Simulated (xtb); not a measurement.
# C2H6BFO2 (SMILES CB(O)OCF): GFN2-xTB

What is the vertical singlet–triplet gap of C2H6BFO2 at GFN2-xTB? 

The calculation is run with xtb 6.7.1.

19 further runs of the same task are left out: 19 set aside as unsound or not needed.

**1. The molecule**

C2H6BFO2 has 12 atoms, charge 0, and is taken as a singlet. SMILES: `CB(O)OCF`. The shape is that of a PBE0-D4/def2-TZVP optimisation. This is one conformer, not always the lowest.

Bond lengths: C1–B2 1.565 Å, B2–O3 1.357 Å, B2–O4 1.384 Å, O4–C5 1.374 Å, C5–F6 1.374 Å, C1–H7 1.090 Å, C1–H8 1.093 Å, C1–H9 1.095 Å, O3–H10 0.962 Å, C5–H11 1.092 Å, C5–H12 1.095 Å. Some angles: C1–B2–O3 120.2°, C1–B2–O4 123.9°, O3–B2–O4 115.8°, B2–O4–C5 121.8°, O4–C5–F6 110.0°, B2–C1–H7 111.0°, B2–C1–H8 111.6°, B2–C1–H9 111.2°, B2–O3–H10 112.0°, O4–C5–H11 108.4°.

**2. Energy and gradient at GFN2-xTB**

File detailed.inp:

```
$chrg 0
$spin 0
$end
```

File coord:

```
$coord
     -1.213015199397     -2.278064843236     -1.038593478094  c
     -0.933146760340     -0.461282147021      1.279344586372  b
     -2.371417313793     -0.809936617015      3.373728050294  o
      0.757969148587      1.531623024009      1.377043427015  o
      2.220428196435      2.189058742766     -0.666128458931  c
      0.829589768711      3.613156350284     -2.334000736525  f
     -2.749551511330     -3.618069638208     -0.746063874002  h
     -1.576976451000     -1.232668351093     -2.783377608961  h
      0.519485711660     -3.366358118408     -1.351343151720  h
     -2.026731268661      0.435014953889      4.653261609278  h
      3.782853756276      3.359366131747      0.001700753512  h
      2.905642889225      0.534225575432     -1.701320430001  h
$end
```

Launch:

```console
$ xtb --gfn2 --grad --input detailed.inp -P 1 -- coord > out.txt 2> xtb.err
```

The log of the run:

```text
* xtb version 6.7.1
[...]
          :  # basis functions                  30          :
[...]
          :  # electrons                        36          :
[...]
          :  Hamiltonian                  GFN2-xTB          :
[...]
          :  net charge                          0          :
          :  unpaired electrons                  0          :
[...]
   *** convergence criteria satisfied after 11 iterations ***
[...]
         ::                     SUMMARY                     ::
         :::::::::::::::::::::::::::::::::::::::::::::::::::::
         :: total energy             -21.522989539391 Eh    ::
         :: gradient norm              0.027143454457 Eh/a0 ::
         :: HOMO-LUMO gap              6.979366535878 eV    ::
         ::.................................................::
         :: SCC energy               -21.677005909798 Eh    ::
         :: -> isotropic ES            0.084316629921 Eh    ::
         :: -> anisotropic ES          0.000596675796 Eh    ::
         :: -> anisotropic XC         -0.004842293038 Eh    ::
         :: -> dispersion             -0.005460817870 Eh    ::
         :: repulsion energy           0.154016370407 Eh    ::
         :: add. restraining           0.000000000000 Eh    ::
         :: total charge              -0.000000000000 e     ::
         :::::::::::::::::::::::::::::::::::::::::::::::::::::
[...]
        18        2.0000           -0.4285603             -11.6617 (HOMO)
        19                         -0.1720733              -4.6824 (LUMO)
[...]
     #   Z          covCN         q      C6AA      α(0)
     1   6 c        3.673    -0.205    24.825     7.141
     2   5 b        2.495     0.443    16.911     7.201
     3   8 o        1.593    -0.449    21.866     6.311
     4   8 o        1.639    -0.360    20.089     6.050
     5   6 c        3.504     0.242    18.159     6.315
     6   9 f        0.783    -0.249    11.755     4.050
     7   1 h        0.925     0.054     2.265     2.354
     8   1 h        0.924     0.055     2.262     2.352
     9   1 h        0.924     0.044     2.401     2.423
    10   1 h        0.805     0.313     0.683     1.299
    11   1 h        0.924     0.064     2.150     2.293
    12   1 h        0.924     0.048     2.341     2.393
[...]
     #   Z sym  total        # sym  WBO       # sym  WBO       # sym  WBO
 ---------------------------------------------------------------------------
     1   6 c    3.983 --     2 b    1.011     7 h    0.985     8 h    0.972
                             9 h    0.967
     2   5 b    3.350 --     3 o    1.216     4 o    1.060     1 c    1.011
     3   8 o    2.189 --     2 b    1.216    10 h    0.880
     4   8 o    2.232 --     2 b    1.060     5 c    1.023
     5   6 c    3.891 --     4 o    1.023    11 h    0.962    12 h    0.959
                             6 f    0.927
     6   9 f    1.009 --     5 c    0.927
     7   1 h    0.997 --     1 c    0.985
     8   1 h    0.997 --     1 c    0.972
     9   1 h    0.998 --     1 c    0.967
    10   1 h    0.902 --     3 o    0.880
    11   1 h    0.996 --     5 c    0.962
[...]
molecular dipole:
                 x           y           z       tot (Debye)
 q only:        0.494      -0.329       0.311
   full:        0.745      -0.218       0.353       2.167
molecular quadrupole (traceless):
[...]
          | TOTAL ENERGY              -21.522989539391 Eh   |
          | GRADIENT NORM               0.027143454457 Eh/α |
          | HOMO-LUMO GAP               6.979366535878 eV   |
           -------------------------------------------------
[...]
```

Standard error:

```text
normal termination of xtb
```

Run time: 0.029 s. Hardware: 1 thread of Intel Xeon 6975P-C (Granite Rapids), shared host.

**3. The triplet at the same level**

File detailed.inp:

```
$chrg 0
$spin 2
$end
```

File coord:

```
$coord angs
    -0.6419000    -1.2055000    -0.5496000  C
    -0.4938000    -0.2441000     0.6770000  B
    -1.2549000    -0.4286000     1.7853000  O
     0.4011000     0.8105000     0.7287000  O
     1.1750000     1.1584000    -0.3525000  C
     0.4390000     1.9120000    -1.2351000  F
    -1.4550000    -1.9146000    -0.3948000  H
    -0.8345000    -0.6523000    -1.4729000  H
     0.2749000    -1.7814000    -0.7151000  H
    -1.0725000     0.2302000     2.4624000  H
     2.0018000     1.7777000     0.0009000  H
     1.5376000     0.2827000    -0.9003000  H
$end
```

Launch:

```console
$ xtb coord --input detailed.inp --grad --gfn2 --json > xtb.out 2> xtb.err
```

The log of the run:

```text
* xtb version 6.7.1
[...]
          :  # basis functions                  30          :
[...]
          :  # electrons                        36          :
[...]
          :  Hamiltonian                  GFN2-xTB          :
[...]
          :  net charge                          0          :
          :  unpaired electrons                  2          :
[...]
   *** convergence criteria satisfied after 15 iterations ***
[...]
         ::                     SUMMARY                     ::
         :::::::::::::::::::::::::::::::::::::::::::::::::::::
         :: total energy             -21.239286757651 Eh    ::
         :: gradient norm              0.152244063763 Eh/a0 ::
         :: HOMO-LUMO gap              4.651991195473 eV    ::
         ::.................................................::
         :: SCC energy               -21.393303128062 Eh    ::
         :: -> isotropic ES            0.093045508899 Eh    ::
         :: -> anisotropic ES         -0.000434252302 Eh    ::
         :: -> anisotropic XC         -0.003850016370 Eh    ::
         :: -> dispersion             -0.005370482363 Eh    ::
         :: repulsion energy           0.154016370411 Eh    ::
         :: add. restraining           0.000000000000 Eh    ::
         :: total charge               0.000000000000 e     ::
         :::::::::::::::::::::::::::::::::::::::::::::::::::::
[...]
        19        1.0000           -0.1160078              -3.1567 (HOMO)
        20                          0.0549497               1.4953 (LUMO)
[...]
     #   Z          covCN         q      C6AA      α(0)
     1   6 C        3.673    -0.088    22.433     6.788
     2   5 B        2.495     0.251    19.560     7.744
     3   8 O        1.593    -0.484    22.579     6.413
     4   8 O        1.639    -0.310    19.188     5.913
     5   6 C        3.504     0.236    18.236     6.329
     6   9 F        0.783    -0.247    11.732     4.046
     7   1 H        0.925     0.082     1.959     2.189
     8   1 H        0.924     0.059     2.213     2.326
     9   1 H        0.924     0.047     2.360     2.402
    10   1 H        0.805     0.303     0.713     1.326
    11   1 H        0.924     0.078     2.004     2.214
    12   1 H        0.924     0.073     2.050     2.239
[...]
     #   Z sym  total        # sym  WBO       # sym  WBO       # sym  WBO
 ---------------------------------------------------------------------------
     1   6 C    3.763 --     7 H    0.976     8 H    0.959     9 H    0.951
                             2 B    0.633     4 O    0.123
     2   5 B    2.674 --     3 O    1.023     4 O    0.882     1 C    0.633
     3   8 O    2.016 --     2 B    1.023    10 H    0.876
     4   8 O    2.223 --     5 C    1.077     2 B    0.882     1 C    0.123
     5   6 C    3.905 --     4 O    1.077    11 H    0.936    12 H    0.918
                             6 F    0.906
     6   9 F    1.029 --     5 C    0.906
     7   1 H    0.992 --     1 C    0.976
     8   1 H    0.995 --     1 C    0.959
     9   1 H    0.995 --     1 C    0.951
    10   1 H    0.907 --     3 O    0.876
    11   1 H    0.992 --     5 C    0.936
[...]
molecular dipole:
                 x           y           z       tot (Debye)
 q only:        0.704      -0.468      -0.231
   full:        0.989      -0.422      -0.357       2.879
molecular quadrupole (traceless):
[...]
          | TOTAL ENERGY              -21.239286757651 Eh   |
          | GRADIENT NORM               0.152244063763 Eh/α |
          | HOMO-LUMO GAP               4.651991195473 eV   |
           -------------------------------------------------
[...]
```

Standard error:

```text
normal termination of xtb
```

It took 0.029 s on 1 thread of Intel Xeon 6975P-C (Granite Rapids), shared host.

**4. Results**

At GFN2-xTB:

| quantity | value |
| --- | --- |
| singlet: total energy | -21.52299 Eh |
| singlet: dipole moment | 2.17 D |
| singlet: HOMO energy | -11.66 eV |
| singlet: LUMO energy | -4.68 eV |
| singlet: HOMO–LUMO gap | 6.98 eV |
| singlet: dispersion energy | -14.34 kJ/mol |
| singlet: largest force on an atom | 0.855 eV/Å |
| singlet: mean polarisability (D4 model) | 50.2 bohr³ |
| triplet: total energy | -21.23929 Eh |
| triplet: dipole moment | 2.88 D |
| triplet: HOMO energy (partly filled) | -3.16 eV |
| triplet: LUMO energy | 1.50 eV |
| triplet: dispersion energy | -14.10 kJ/mol |
| triplet: largest force on an atom | 5.040 eV/Å |
| triplet: mean polarisability (D4 model) | 49.9 bohr³ |
| vertical energy of the triplet above the singlet | 7.720 eV |

The method runs without spin polarisation, so open shells lack the exchange term that lowers high spin: such gaps come out too high and can have the wrong sign. The largest force (singlet) is 0.85 eV/Å: the shape isn't a stationary point for this species at this level. At this shape the triplet lies 7.72 eV (745 kJ/mol) above the singlet.
